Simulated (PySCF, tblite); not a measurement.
# C5H8BrFSi: geometry, infrared bands and NMR shifts

Wanted: the infrared bands and NMR shifts of C5H8BrFSi (`CC#C[Si@H](CF)CBr`), by calculation.

Computed with tblite 0.8.0 and PySCF 2.14.0, with density-fitted response routines of our own, on a single molecule in the gas phase. Atoms count from 0, in the outputs and in this text.

### 1 The starting structure

16 atoms, charge 0, multiplicity 1; geometry from: force field or distance geometry start.

Bonds of the start (Å): C0–C1 1.49, C1–C2 1.19, C2–Si3 1.85, Si3–C4 1.87, C4–F5 1.37, Si3–C6 1.87, C6–Br7 1.93, C0–H8 1.12, C0–H9 1.11, C0–H10 1.09, Si3–H11 1.45, C4–H12 1.11, C4–H13 1.12, C6–H14 1.12, C6–H15 1.09.

### 2 Geometry optimisation with GFN2-xTB

The job: settings as JSON, then the geometry in Å.

```
{"job": {"kind": "relax", "xc": "GFN2-xTB", "basis": "xTB"}, "charge": 0, "multiplicity": 1}
C      3.471700    -0.185600    -0.130900
C      1.994700    -0.045800    -0.204400
C      0.807500     0.043900    -0.227900
Si    -1.032500     0.178400    -0.276300
C     -1.606200     1.497400     0.913600
F     -2.957000     1.652700     0.773700
C     -1.824100    -1.430300     0.239700
Br    -3.315600    -1.184700     1.434000
H      3.764400    -1.234300    -0.373000
H      3.769400    -0.036900     0.927500
H      3.939000     0.514200    -0.825900
H     -1.401600     0.577600    -1.618700
H     -1.321800     1.257600     1.958900
H     -1.095700     2.441800     0.586600
H     -1.053500    -2.077000     0.736400
H     -2.146300    -1.960000    -0.657400
```

Started as:

```
$ OMP_NUM_THREADS=1 python probes_run.py task.json out
```

This one command runs all jobs of the session in turn.

What it wrote:

```text
step      E/eV     max force
  0    -686.59044    2.948
  1    -686.60784    5.278
  2    -686.76909    0.645
  3    -686.80496    0.625
  4    -686.85178    0.710
  5    -686.86863    0.349
  6    -686.88456    0.295
  7    -686.89335    0.260
  8    -686.89896    0.157
  9    -686.90349    0.170
 10    -686.90791    0.137
 11    -686.91144    0.166
 12    -686.91393    0.124
 13    -686.91587    0.103
 14    -686.91790    0.110
 15    -686.92033    0.156
 16    -686.92318    0.167
 17    -686.92625    0.175
 18    -686.92930    0.153
 19    -686.93217    0.159
 20    -686.93465    0.167
 21    -686.93661    0.106
 22    -686.93810    0.098
 23    -686.93926    0.112
 24    -686.94027    0.096
 25    -686.94121    0.079
 26    -686.94204    0.074
 27    -686.94282    0.074
 28    -686.94363    0.079
 29    -686.94455    0.086
 30    -686.94547    0.087
 31    -686.94621    0.058
 32    -686.94671    0.049
 33    -686.94712    0.048
 34    -686.94752    0.059
 35    -686.94792    0.053
 36    -686.94833    0.054
 37    -686.94883    0.082
 38    -686.94963    0.098
 39    -686.95082    0.107
 40    -686.95212    0.111
 41    -686.95311    0.072
 42    -686.95385    0.062
 43    -686.95448    0.086
 44    -686.95511    0.119
 45    -686.95616    0.094
 46    -686.95759    0.115
 47    -686.95816    0.065
 48    -686.95885    0.073
 49    -686.95987    0.071
 50    -686.96073    0.059
 51    -686.96113    0.034
 52    -686.96129    0.076
 53    -686.96159    0.036
 54    -686.96185    0.037
 55    -686.96236    0.032
 56    -686.96276    0.042
 57    -686.96312    0.063
 58    -686.96347    0.050
 59    -686.96393    0.048
 60    -686.96437    0.048
 61    -686.96450    0.111
 62    -686.96512    0.060
 63    -686.96556    0.062
 64    -686.96666    0.082
 65    -686.96737    0.075
 66    -686.96925    0.112
 67    -686.97059    0.099
 68    -686.97196    0.185
 69    -686.97401    0.118
 70    -686.97681    0.166
 71    -686.97968    0.218
 72    -686.98429    0.252
 73    -686.98707    0.128
 74    -686.98567    0.396
 75    -686.99113    0.077
 76    -686.99256    0.079
 77    -686.97910    0.715
 78    -686.99650    0.087
 79    -686.99883    0.104
 80    -686.99153    0.667
 81    -687.00428    0.101
 82    -687.00739    0.112
 83    -686.99616    0.766
 84    -687.01286    0.105
 85    -687.01580    0.105
 86    -687.00503    0.685
 87    -687.02141    0.096
 88    -687.02415    0.090
 89    -687.02023    0.600
 90    -687.02963    0.092
 91    -687.03167    0.098
 92    -687.03434    0.228
 93    -687.03618    0.150
 94    -687.03718    0.074
 95    -687.03834    0.080
 96    -687.03900    0.064
 97    -687.04009    0.061
 98    -687.04139    0.091
 99    -687.04263    0.099
100    -687.04433    0.112
101    -687.04678    0.125
102    -687.05017    0.113
103    -687.05369    0.133
104    -687.05612    0.113
105    -687.05706    0.241
106    -687.05809    0.113
107    -687.05913    0.150
108    -687.06220    0.162
109    -687.06375    0.201
110    -687.06655    0.116
111    -687.06872    0.080
112    -687.07022    0.080
113    -687.07156    0.094
114    -687.07242    0.072
115    -687.07284    0.053
116    -687.07312    0.047
117    -687.07347    0.045
118    -687.07394    0.056
119    -687.07449    0.061
120    -687.07492    0.061
121    -687.07528    0.047
122    -687.07554    0.032
123    -687.07572    0.030
124    -687.07587    0.041
125    -687.07607    0.042
126    -687.07633    0.044
127    -687.07661    0.041
128    -687.07690    0.045
129    -687.07719    0.043
130    -687.07743    0.037
131    -687.07763    0.025
132    -687.07773    0.019
133    -687.07778    0.017
134    -687.07781    0.016
135    -687.07787    0.016
136    -687.07793    0.017
137    -687.07801    0.021
138    -687.07813    0.028
139    -687.07831    0.038
140    -687.07860    0.047
141    -687.07901    0.056
142    -687.07956    0.058
143    -687.08024    0.055
144    -687.08088    0.054
145    -687.08107    0.110
146    -687.08179    0.049
147    -687.08206    0.034
148    -687.08229    0.024
149    -687.08240    0.026
150    -687.08252    0.023
151    -687.08263    0.023
152    -687.08277    0.028
153    -687.08298    0.028
154    -687.08323    0.027
155    -687.08339    0.021
156    -687.08348    0.024
157    -687.08353    0.016
158    -687.08358    0.018
159    -687.08362    0.014
160    -687.08366    0.012
161    -687.08368    0.009
```

Relaxation path: (not every step is listed)

| step | energy from step 0 (eV) | largest force (eV/Å) |
| --- | --- | --- |
| 0 | 0.0000 | 2.9479 |
| 1 | -0.0174 | 5.2781 |
| 2 | -0.1787 | 0.6448 |
| 3 | -0.2145 | 0.6251 |
| 4 | -0.2613 | 0.7097 |
| 5 | -0.2782 | 0.3490 |
| 6 | -0.2941 | 0.2947 |
| 7 | -0.3029 | 0.2605 |
| 8 | -0.3085 | 0.1571 |
| 22 | -0.3477 | 0.0978 |
| 36 | -0.3579 | 0.0538 |
| 50 | -0.3703 | 0.0588 |
| 64 | -0.3762 | 0.0816 |
| 78 | -0.4061 | 0.0870 |
| 92 | -0.4439 | 0.2277 |
| 106 | -0.4677 | 0.1133 |
| 120 | -0.4845 | 0.0607 |
| 134 | -0.4874 | 0.0163 |
| 148 | -0.4918 | 0.0239 |
| 156 | -0.4930 | 0.0243 |
| 157 | -0.4931 | 0.0155 |
| 158 | -0.4931 | 0.0177 |
| 159 | -0.4932 | 0.0136 |
| 160 | -0.4932 | 0.0115 |
| 161 | -0.4932 | 0.0094 |

Distances of close pairs at the start and the end, largest changes first:

| bond | before (Å) | after (Å) | change (Å) |
| --- | --- | --- | --- |
| Si3–C4 | 1.867 | 1.920 | +0.053 |
| Si3–C6 | 1.866 | 1.916 | +0.050 |
| C0–C1 | 1.485 | 1.442 | -0.044 |
| C6–H14 | 1.122 | 1.087 | -0.035 |
| C6–Br7 | 1.926 | 1.956 | +0.029 |
| C4–H13 | 1.122 | 1.094 | -0.028 |
| C0–H8 | 1.115 | 1.090 | -0.026 |
| C0–H9 | 1.109 | 1.089 | -0.020 |

The end geometry stands in the next job.

### 3 Infrared spectrum with GFN2-xTB

The job: settings as JSON, then the geometry in Å.

```
{"job": {"kind": "ir", "xc": "GFN2-xTB", "basis": "xTB"}, "charge": 0, "multiplicity": 1}
C      3.404376    -0.048652    -0.414740
C      1.965041    -0.012199    -0.342978
C      0.760195     0.002377    -0.279848
Si    -1.075945     0.096710    -0.209619
C     -1.619696     1.487759     0.997287
F     -1.188767     2.713468     0.530398
C     -1.667081    -1.561581     0.545720
Br    -3.616862    -1.568318     0.700154
H      3.735562    -1.035770    -0.735793
H      3.831949     0.168844     0.563437
H      3.756306     0.695268    -1.128542
H     -1.700400     0.289295    -1.520026
H     -2.706698     1.561608     1.092544
H     -1.190429     1.373648     1.997461
H     -1.283813    -1.745949     1.546131
H     -1.411336    -2.407563    -0.085515
```

What it wrote:

```text
mode    cm-1     km/mol
  1     -35.4      0.02
  2      35.4      4.48
  3      42.5      1.92
  4      57.3      3.99
  5      85.7      2.09
  6     116.1      2.05
  7     149.6      2.28
  8     199.8      8.60
  9     226.9     19.75
 10     300.1     15.35
 11     320.2      2.48
 12     326.2      9.25
 13     540.9     23.99
 14     570.6     15.34
 15     605.9    123.54
 16     614.4    101.69
 17     697.9     94.07
 18     727.8     91.82
 19     752.9    125.19
 20     762.7    114.39
 21    1009.9      7.36
 22    1012.5      5.71
 23    1028.8     59.53
 24    1081.7      8.93
 25    1117.0      5.14
 26    1176.6      3.14
 27    1204.3     18.84
 28    1281.2      3.77
 29    1379.6      5.37
 30    1431.9     14.41
 31    1434.3      2.70
 32    1440.0      8.58
 33    1440.5      9.34
 34    2264.2    227.58
 35    2316.4    320.34
 36    2938.6     27.72
 37    2949.3     30.91
 38    3008.6      8.69
 39    3009.0     12.85
 40    3010.6     11.99
 41    3015.6     14.09
 42    3021.6      8.98
```

Which atoms move in the most intense modes:

| cm⁻¹ | km/mol | atoms |
| --- | --- | --- |
| 606 | 123.5 | H11 67 % |
| 614 | 101.7 | H11 62 %, H15 11 % |
| 698 | 94.1 | C4 30 %, H11 22 %, Si3 18 % |
| 728 | 91.8 | C6 40 %, H14 24 %, Si3 21 % |
| 753 | 125.2 | Si3 27 %, C6 24 %, H15 15 %, C4 12 % |
| 763 | 114.4 | H12 28 %, C4 21 %, H13 19 %, Si3 14 % |
| 2264 | 227.6 | H11 97 % |
| 2316 | 320.3 | C1 53 %, C2 46 % |

### 4 Nuclear shieldings: PBE0/pcSseg-1

The job, as its differences from that of step 3:

```diff
@@ -1,2 +1,2 @@
-{"job": {"kind": "ir", "xc": "GFN2-xTB", "basis": "xTB"}, "charge": 0, "multiplicity": 1}
+{"job": {"kind": "nmr", "xc": "PBE0", "basis": "pcSseg-1"}, "charge": 0, "multiplicity": 1}
 C      3.404376    -0.048652    -0.414740
```

Method: GIAO PBE0/pcSseg-1 NMR shielding, non-relativistic, gas phase.

What it wrote:

```text
coarse grid: 64720 points
cycle   1  E = -3157.6441826708  dE = -5.057e-01  |g| = 8.708e-01  |ddm| = 3.910e+00
cycle   2  E = -3157.6222404481  dE =  2.194e-02  |g| = 7.723e-01  |ddm| = 1.182e+00
cycle   3  E = -3157.7054018263  dE = -8.316e-02  |g| = 2.404e-01  |ddm| = 7.742e-01
cycle   4  E = -3157.7138696006  dE = -8.468e-03  |g| = 8.879e-02  |ddm| = 1.949e-01
cycle   5  E = -3157.7155665192  dE = -1.697e-03  |g| = 3.304e-02  |ddm| = 8.262e-02
cycle   6  E = -3157.7158040580  dE = -2.375e-04  |g| = 4.947e-03  |ddm| = 2.400e-02
cycle   7  E = -3157.7158095993  dE = -5.541e-06  |g| = 1.031e-03  |ddm| = 6.677e-03
final grid: 135624 points
cycle   8  E = -3157.7157825344  dE =  1.554e-07  |g| = 1.347e-03  |ddm| = 3.881e-03
cycle   9  E = -3157.7157819768  dE =  5.576e-07  |g| = 2.034e-03  |ddm| = 3.748e-03
cycle  10  E = -3157.7157830153  dE = -1.039e-06  |g| = 3.198e-04  |ddm| = 2.061e-03
cycle  11  E = -3157.7157830402  dE = -2.484e-08  |g| = 7.933e-05  |ddm| = 2.976e-04
cycle  12  E = -3157.7157830417  dE = -1.515e-09  |g| = 1.322e-05  |ddm| = 7.210e-05
cycle  13  E = -3157.7157830418  dE = -4.729e-11  |g| = 9.901e-07  |ddm| = 1.337e-05
converged SCF energy = -3157.7157830418

GIAO shielding tensors (ppm)
atom      isotropic    diamagn.    paramagn.     s11        s22        s33       span
  0 C      181.131     252.002     -70.871    172.380    172.726    198.286     25.906
  1 C       70.584     275.479    -204.895    -27.116    -24.630    263.498    290.614
  2 C      105.484     258.249    -152.765     21.906     23.361    271.185    249.279
  3 Si     399.089     881.679    -482.590    385.246    392.764    419.257     34.011
  4 C      107.143     247.855    -140.712     60.480     82.749    178.199    117.719
  5 F      480.362     472.581       7.782    433.647    484.461    522.980     89.333
  6 C      164.001     253.096     -89.095    143.446    151.616    196.941     53.495
  7 Br    2475.942    3120.871    -644.928   2147.615   2228.046   3052.166    904.551
  8 H       29.624      28.043       1.580     24.418     28.058     36.395     11.978
  9 H       29.622      28.630       0.993     24.499     28.011     36.357     11.857
 10 H       29.565      27.510       2.055     24.494     27.793     36.407     11.913
 11 H       27.025      28.844      -1.819     23.452     26.227     31.395      7.943
 12 H       26.413      27.895      -1.482     20.958     26.659     31.620     10.662
 13 H       26.771      30.187      -3.416     22.756     27.249     30.310      7.554
 14 H       29.137      30.998      -1.861     22.451     28.250     36.711     14.261
 15 H       28.967      30.446      -1.479     21.489     28.487     36.925     15.436
```

Run time: 47 s. Hardware: 1 thread of Arm Neoverse V1, shared host; peak memory 1 GiB.

The references, computed at this level on geometries of the same kind, shield at (ppm): ¹H TMS 31.72, ¹³C TMS 186.9, ²⁹Si TMS 349.2, ¹⁹F CFCl3 170.9, ⁷⁹Br HBr 2622. Their shielding less the atom's gives the shift. The references are single molecules in the gas phase, so shifts against H2O, NH3, PH3, H3PO4 or CFCl3 are not on the usual liquid scales and can be off by tens of ppm. Atoms listed in one row are averaged.

| atoms | environment | σ (ppm) | δ (ppm) | δ scaled to CDCl3 |
| --- | --- | --- | --- | --- |
| C1 | alkyne carbon | 70.6 | 116.3 | 111.6 |
| C2 | alkyne carbon | 105.5 | 81.4 | 77.6 |
| C4 | sp3 CH2 bonded to F and Si | 107.1 | 79.8 | 76.0 |
| C6 | sp3 CH2 bonded to Br and Si | 164.0 | 22.9 | 5.6 |
| C0 | propargylic methyl carbon | 181.1 | 5.8 | 3.7 |
| H12 | hydrogen on an sp3 CH2 bonded to F and Si | 26.41 | 5.30 | 5.11 |
| H13 | hydrogen on an sp3 CH2 bonded to F and Si | 26.77 | 4.95 | 4.77 |
| H11 | hydrogen on a silicon bonded to 3 C | 27.02 | 4.69 | – |
| H15 | hydrogen on an sp3 CH2 bonded to Br and Si | 28.97 | 2.75 | 2.70 |
| H14 | hydrogen on an sp3 CH2 bonded to Br and Si | 29.14 | 2.58 | 2.54 |
| H8, H9, H10 | hydrogen on a propargylic methyl carbon | 29.60 | 2.11 | 2.10 |
| Si3 | silicon bonded to 3 C, H | 399.1 | -49.9 | – |
| F5 | fluorine on an sp3 carbon | 480.4 | -309.4 | – |
| Br7 | bromine bonded to C | 2476 | 146 | – |

The scaled column applies a straight-line fit of computed shieldings to shifts measured in CDCl3, with any fitted terms for Cl, Br or S neighbours, and one for carbons that bear F (root-mean-square error 0.16 ppm for H, 1.9 ppm for C).

The run also stored atomic charges by several schemes (e):

| atoms | Mulliken | IAO | Hirshfeld | ESP fit |
| --- | --- | --- | --- | --- |
| C0 | -0.16 | -0.44 | -0.09 | -0.56 |
| C1 | -0.13 | 0.02 | -0.01 | 0.34 |
| C2 | -0.43 | -0.39 | -0.19 | -0.62 |
| Si3 | 0.83 | 0.93 | 0.37 | 0.82 |
| C4 | -0.13 | -0.23 | -0.07 | -0.17 |
| F5 | -0.34 | -0.32 | -0.13 | -0.22 |
| C6 | -0.50 | -0.58 | -0.14 | -0.90 |
| Br7 | -0.19 | -0.07 | -0.05 | -0.06 |

Mayer bond orders: C0–C1 1.18, C1–C2 2.53, C2–Si3 1.00, Si3–C4 0.92, C4–F5 0.84, Si3–C6 0.82, C6–Br7 0.98.

### 5 Results

| quantity | value |
| --- | --- |
| strongest single infrared mode (GFN2-xTB) | 2316 cm⁻¹, 320 km/mol |
| zero-point energy (GFN2-xTB) | 69.6 kcal/mol |
| ¹³C shifts against TMS (PBE0/pcSseg-1) | 116.3, 81.4, 79.8, 22.9, 5.8 ppm |
| ¹H shifts against TMS (PBE0/pcSseg-1, means over atoms taken as alike) | 5.30, 4.95, 4.69, 2.75, 2.58, 2.11 ppm |
| ²⁹Si shifts against TMS (PBE0/pcSseg-1) | -49.9 ppm |
| ¹⁹F shifts against CFCl3 (PBE0/pcSseg-1) | -309.4 ppm |
| ⁷⁹Br shifts against HBr (PBE0/pcSseg-1) | 146 ppm |

**Reading.** Relaxing lowered the energy by 0.493 eV in 161 steps; the close pair that moved most is Si3–C4, from 1.867 to 1.920 Å. The lowest mode is imaginary (35i cm⁻¹), so the xTB geometry is not a minimum. The strongest single mode, at 2316 cm⁻¹, moves mainly C1 and C2. Unscaled tight-binding wavenumbers are off by several per cent, some by more. Its intensities can rank the bands wrongly. C6 stands next to heavy halogen, whose spin-orbit shielding this run leaves out, so the computed shift lies too far downfield, most of all for carbon beside Br or I. At PBE0/pcSseg-1: The widest tensor belongs to Br7: span 905 ppm, with a paramagnetic part of -645 ppm. Spin-orbit coupling is left out, which matters for shieldings and couplings at and beside the heavy atoms.
